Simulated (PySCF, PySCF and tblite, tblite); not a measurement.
# C5H11NS: a path driven as pyramidal inversion, and NMR exchange, part 2 of 2

PySCF and tblite. Atoms count from 0. Earlier steps stand in the parts before.

## 7. Shieldings, saddle of leg 1: PBE0/pcSseg-1

What the job is given:

```
{"job": {"kind": "nmr", "xc": "PBE0", "basis": "pcSseg-1", "pop": false}, "charge": 0, "multiplicity": 1}
C      1.885462    -0.589167     0.533579
N      0.678956    -0.235979    -0.148905
C      0.420145     1.069292    -0.673327
C     -0.791678     1.715945     0.001393
S     -2.288301     0.728792    -0.317817
C     -1.644108    -0.845702     0.332726
C     -0.341701    -1.215403    -0.377892
H      2.504454     0.296926     0.657060
H      2.466716    -1.335911    -0.026212
H      1.678458    -0.999295     1.530225
H      0.218861     1.013774    -1.756611
H      1.296580     1.703009    -0.520390
H     -0.653687     1.775419     1.081872
H     -0.989867     2.707506    -0.400647
H     -1.485228    -0.724172     1.405093
H     -2.420073    -1.587956     0.156801
H      0.006794    -2.184189    -0.013211
H     -0.551070    -1.305422    -1.456697
```

What it wrote:

```text
coarse grid: 14936 points
cycle   1  E = -649.5134543872  dE =  8.353e-01  |g| = 3.007e-01  |ddm| = 3.762e+00
cycle   2  E = -649.5147482407  dE = -1.294e-03  |g| = 3.206e-01  |ddm| = 7.614e-01
cycle   3  E = -649.5397686417  dE = -2.502e-02  |g| = 6.147e-02  |ddm| = 4.270e-01
cycle   4  E = -649.5405196385  dE = -7.510e-04  |g| = 2.243e-02  |ddm| = 9.386e-02
cycle   5  E = -649.5406245657  dE = -1.049e-04  |g| = 4.396e-03  |ddm| = 2.608e-02
cycle   6  E = -649.5406284385  dE = -3.873e-06  |g| = 1.053e-03  |ddm| = 5.004e-03
final grid: 137872 points
cycle   7  E = -649.5852179217  dE = -4.041e-05  |g| = 1.050e-02  |ddm| = 3.453e-02
cycle   8  E = -649.5851979039  dE =  2.002e-05  |g| = 1.370e-02  |ddm| = 2.409e-02
cycle   9  E = -649.5852457722  dE = -4.787e-05  |g| = 1.098e-03  |ddm| = 1.488e-02
cycle  10  E = -649.5852460400  dE = -2.678e-07  |g| = 2.304e-04  |ddm| = 1.259e-03
cycle  11  E = -649.5852460501  dE = -1.009e-08  |g| = 6.597e-05  |ddm| = 2.338e-04
cycle  12  E = -649.5852460509  dE = -8.388e-10  |g| = 2.591e-05  |ddm| = 9.469e-05
converged SCF energy = -649.5852460509

GIAO shielding tensors (ppm)
atom      isotropic    diamagn.    paramagn.     s11        s22        s33       span
  0 C      142.045     243.021    -100.975    108.969    128.839    188.328     79.359
  1 N      251.898     331.430     -79.532    190.853    261.339    303.503    112.650
  2 C      128.041     243.502    -115.462    116.543    121.058    146.520     29.977
  3 C      151.837     249.113     -97.276    139.966    153.318    162.227     22.261
  4 S      502.093    1055.000    -552.907    382.138    501.368    622.774    240.635
  5 C      153.421     248.898     -95.477    143.467    153.773    163.023     19.556
  6 C      132.100     243.820    -111.720    120.512    128.025    147.762     27.250
  7 H       29.397      29.832      -0.435     25.493     27.077     35.622     10.129
  8 H       28.632      28.553       0.079     23.355     26.094     36.446     13.091
  9 H       28.594      29.749      -1.155     23.112     26.673     35.997     12.885
 10 H       28.447      29.626      -1.179     23.621     27.725     33.995     10.374
 11 H       28.707      30.736      -2.029     23.992     28.499     33.629      9.637
 12 H       29.214      30.471      -1.257     24.397     28.044     35.201     10.804
 13 H       29.888      29.595       0.293     24.982     27.375     37.307     12.324
 14 H       29.094      30.403      -1.309     24.099     27.982     35.201     11.103
 15 H       29.880      29.495       0.385     24.852     27.346     37.443     12.591
 16 H       28.742      30.605      -1.863     23.929     28.389     33.908      9.979
 17 H       28.632      29.694      -1.062     23.939     27.858     34.099     10.160
```

It took 22 s on 1 thread of Arm Neoverse V1, shared host; peak memory 0.85 GiB.

In short: HOMO -5.47 eV, LUMO 1.24 eV; dipole 2.16 D.

## 8. Shieldings, end: PBE0/pcSseg-1

What the job is given:

```
{"job": {"kind": "nmr", "xc": "PBE0", "basis": "pcSseg-1", "pop": false}, "charge": 0, "multiplicity": 1}
C      1.629923    -0.437831     0.655644
N      0.806195    -0.313501    -0.526402
C      0.408697     1.043016    -0.840148
C     -0.648601     1.642485     0.087319
S     -2.198258     0.688315    -0.011306
C     -1.457546    -0.931221     0.376334
C     -0.306798    -1.238033    -0.582471
H      2.500003     0.207931     0.540684
H      1.973433    -1.469064     0.731312
H      1.127738    -0.173031     1.596857
H      0.016031     1.041467    -1.862279
H      1.303511     1.672063    -0.817499
H     -0.319427     1.647122     1.127215
H     -0.897625     2.657597    -0.214803
H     -1.125224    -0.911420     1.415029
H     -2.255456    -1.663062     0.269333
H      0.075588    -2.241586    -0.373609
H     -0.692771    -1.224426    -1.607094
```

What it wrote:

```text
coarse grid: 14936 points
cycle   1  E = -649.5191676794  dE =  8.007e-01  |g| = 3.076e-01  |ddm| = 3.749e+00
cycle   2  E = -649.5261876246  dE = -7.020e-03  |g| = 2.838e-01  |ddm| = 7.582e-01
cycle   3  E = -649.5460104978  dE = -1.982e-02  |g| = 6.792e-02  |ddm| = 3.838e-01
cycle   4  E = -649.5469389681  dE = -9.285e-04  |g| = 2.028e-02  |ddm| = 8.879e-02
cycle   5  E = -649.5470211201  dE = -8.215e-05  |g| = 5.720e-03  |ddm| = 2.526e-02
cycle   6  E = -649.5470275471  dE = -6.427e-06  |g| = 1.237e-03  |ddm| = 5.672e-03
final grid: 137872 points
cycle   7  E = -649.5920647091  dE = -5.913e-05  |g| = 1.096e-02  |ddm| = 3.957e-02
cycle   8  E = -649.5920442835  dE =  2.043e-05  |g| = 1.417e-02  |ddm| = 2.276e-02
cycle   9  E = -649.5920946974  dE = -5.041e-05  |g| = 1.004e-03  |ddm| = 1.397e-02
cycle  10  E = -649.5920949359  dE = -2.386e-07  |g| = 2.355e-04  |ddm| = 1.273e-03
cycle  11  E = -649.5920949477  dE = -1.178e-08  |g| = 6.795e-05  |ddm| = 2.149e-04
cycle  12  E = -649.5920949488  dE = -1.062e-09  |g| = 1.197e-05  |ddm| = 8.410e-05
cycle  13  E = -649.5920949488  dE = -3.092e-11  |g| = 4.785e-06  |ddm| = 2.056e-05
converged SCF energy = -649.5920949488

GIAO shielding tensors (ppm)
atom      isotropic    diamagn.    paramagn.     s11        s22        s33       span
  0 C      146.946     247.063    -100.117    118.883    136.480    185.475     66.592
  1 N      234.137     322.823     -88.686    192.336    254.023    256.053     63.717
  2 C      129.762     244.850    -115.088    119.030    123.887    146.369     27.339
  3 C      162.628     250.409     -87.781    150.302    162.837    174.745     24.443
  4 S      495.177    1054.925    -559.748    368.173    496.998    620.360    252.187
  5 C      162.590     250.392     -87.803    150.333    162.738    174.698     24.364
  6 C      129.795     244.836    -115.042    119.056    123.848    146.479     27.423
  7 H       29.404      29.919      -0.515     25.324     26.662     36.225     10.902
  8 H       29.404      29.920      -0.516     25.325     26.666     36.221     10.896
  9 H       28.728      30.916      -2.189     24.244     27.904     34.034      9.790
 10 H       28.335      30.037      -1.702     23.898     27.405     33.703      9.805
 11 H       28.673      30.463      -1.789     23.852     27.783     34.384     10.532
 12 H       28.558      30.662      -2.104     24.513     27.498     33.663      9.149
 13 H       30.226      29.752       0.475     25.043     27.440     38.196     13.153
 14 H       28.559      30.656      -2.097     24.510     27.496     33.671      9.161
 15 H       30.226      29.745       0.480     25.043     27.442     38.192     13.149
 16 H       28.675      30.456      -1.781     23.854     27.786     34.384     10.530
 17 H       28.334      30.030      -1.696     23.884     27.407     33.711      9.827
```

Run time: 23 s. Hardware: 1 thread of Arm Neoverse V1, shared host; peak memory 0.9 GiB.

In short: HOMO -5.78 eV, LUMO 1.13 eV; dipole 1.64 D.

## 9. Barriers, rates and exchange

What the job is given:

```
{"job": {"smiles": "CN1CCSCC1", "charge": 0, "mult": 1, "motion": "inversion", "what": "nitrogen in a ring", "atoms": [1], "drives": [{"terms": [["t", [6, 0, 2, 1], 0.3333333333333333], ["t", [0, 2, 6, 1], 0.3333333333333333], ["t", [2, 6, 0, 1], 0.3333333333333333]], "neg": true, "n": 8}], "study": "path", "level": {"kind": "nmr", "xc": "PBE0", "basis": "pcSseg-1"}, "fields": [90, 300, 900], "first": 2, "seed": 171, "kind": "path"}, "charge": 0, "multiplicity": 1}
C      1.981931    -0.638726     0.285445
N      0.618320    -0.160754     0.356156
C      0.446656     1.070493    -0.395206
C     -0.890326     1.722503    -0.085213
S     -2.263673     0.682083    -0.661171
C     -1.751836    -0.788193     0.275092
C     -0.325132    -1.178738    -0.072302
H      2.648838     0.131140     0.670921
H      2.293262    -0.892541    -0.739918
H      2.080195    -1.526408     0.908666
H      0.523295     0.897594    -1.484670
H      1.245004     1.758545    -0.101499
H     -1.007281     1.867082     0.989132
H     -0.986055     2.676799    -0.599532
H     -1.838939    -0.556457     1.336937
H     -2.447339    -1.582617     0.011417
H     -0.081307    -2.106767     0.453376
H     -0.254372    -1.368722    -1.159287
```

What it wrote:

```text
stationary points (kcal/mol above the start)
  n  kind          group   xTB      DFT    lowest mode
  0  minimum      Cs       0.00     0.00     119.6
  1  saddle       C1       5.84     6.84    -229.0
  2  minimum      Cs       0.52     2.15     128.2

GFN2-xTB energies: T/K, barrier G, reaction G (kcal/mol), k forward, k back (1/s)
 150.00     4.89     0.71   4.67e+05   5.13e+06
 200.00     4.88     0.72   3.85e+07   2.36e+08
 250.00     4.89     0.73   5.54e+08   2.39e+09
 298.15     4.91     0.73   3.12e+09   1.08e+10
 350.00     4.95     0.74   1.19e+10   3.44e+10
 400.00     5.00     0.75    3.1e+10   7.93e+10
 500.00     5.13     0.75   1.19e+11   2.54e+11

PBE0/pcSseg-1 + D3(BJ) energies: T/K, barrier G, reaction G (kcal/mol), k forward, k back (1/s)
 150.00     5.89     2.34   1.61e+04   4.17e+07
 200.00     5.89     2.35   3.09e+06   1.13e+09
 250.00     5.89     2.35   7.35e+07   8.41e+09
 298.15     5.91     2.36   5.74e+08   3.09e+10
 350.00     5.95     2.37    2.8e+09   8.45e+10
 400.00     6.00     2.37   8.77e+09   1.74e+11
 500.00     6.14     2.38   4.34e+10   4.77e+11
```

Barriers by level (kcal/mol; entropies in cal/(mol K)). Zero-point and thermal terms come from xTB in every row. ΔG‡ leaves symmetry out; the rate counts equivalent paths (a factor of 2); effective ΔG‡, where given, is the barrier that would give that rate by Eyring's equation alone:

```
                 level   ΔE‡  with zero-point   ΔH‡   ΔS‡  ΔG‡ (298 K)  ΔE of reaction  k at 298 K (1/s)  effective ΔG‡
              GFN2-xTB  5.84             4.97  4.88  -0.1         4.91            0.52           3.1e+09           4.50
PBE0/pcSseg-1 + D3(BJ)  6.85             5.97  5.88  -0.1         5.91            2.15           5.7e+08           5.50
```

Sites that the driver pairs across this motion, and where their lines would merge (no couplings; faster rotations or exchange between molecules can average them sooner):

```csv
nucleus,sites: shielding (ppm),proton frequency (MHz),spread (Hz),coalescence (K),lines at 298 K
13C,"C3, C5: 151.1; C3, C5 (end): 162.6",900,2612,not given,–
15N,N1: 209.3; N1 (end): 234.1,900,2265,not given,–
13C,C0: 137.4; C0 (end): 146.9,900,2155,not given,–
1H,"H10, H17: 29.66; H10, H17 (end): 28.34",900,1189,not given,–
13C,"C2, C6: 126.4; C2, C6 (end): 129.8",900,773,not given,–
1H,"H13, H15: 29.46; H13, H15 (end): 30.23",900,691,not given,–
1H,"H12, H14: 28.84; H12, H14 (end): 28.56",900,254,not given,–
1H,"H7, H8, H9: 29.45; H7, H8, H9 (end): 29.18",900,245,not given,–
```

A dash: the driver gave no coalescence for this row (it judged the minor form too scarce).

Rows that set an atom against itself at the end compare its shielding in the two forms.

## 10. Nudged elastic band

What the job is given:

```
{"job": {"images": 3, "climb": false, "steps": 60, "xc": "GFN2-xTB", "basis": "xTB", "kind": "neb"}, "charge": 0, "multiplicity": 1}
C      1.981931    -0.638726     0.285445
N      0.618320    -0.160754     0.356156
C      0.446656     1.070493    -0.395206
C     -0.890326     1.722503    -0.085213
S     -2.263673     0.682083    -0.661171
C     -1.751836    -0.788193     0.275092
C     -0.325132    -1.178738    -0.072302
H      2.648838     0.131140     0.670921
H      2.293262    -0.892541    -0.739918
H      2.080195    -1.526408     0.908666
H      0.523295     0.897594    -1.484670
H      1.245004     1.758545    -0.101499
H     -1.007281     1.867082     0.989132
H     -0.986055     2.676799    -0.599532
H     -1.838939    -0.556457     1.336937
H     -2.447339    -1.582617     0.011417
H     -0.081307    -2.106767     0.453376
H     -0.254372    -1.368722    -1.159287
```

What it wrote:

```text
image   E - E0 / eV
  0       0.0000
  1       0.1993
  2       0.0226
```

This input is unsound on purpose: too few images.

The run did not converge, so its numbers are no properties of the molecule.

## 11. Results

This closing draws on all 2 parts.

```
                               quantity                             value
       barrier (PBE0/pcSseg-1 + D3(BJ))  ΔE‡ 6.8, ΔG‡(298 K) 5.9 kcal/mol
                     barrier (GFN2-xTB)                  ΔE‡ 5.8 kcal/mol
                          rate at 298 K                       5.7e+08 s⁻¹
                        end of the path       2.1 kcal/mol from the start
stages that failed or stayed incomplete                                 1
```

**Reading.** The barrier is 6.8 kcal/mol at the DFT level (xTB: 5.8); with thermal terms and the count of paths the DFT value gives a rate of 5.7e+08 s⁻¹ at 298 K. An error of 1.4 kcal/mol changes that rate tenfold.
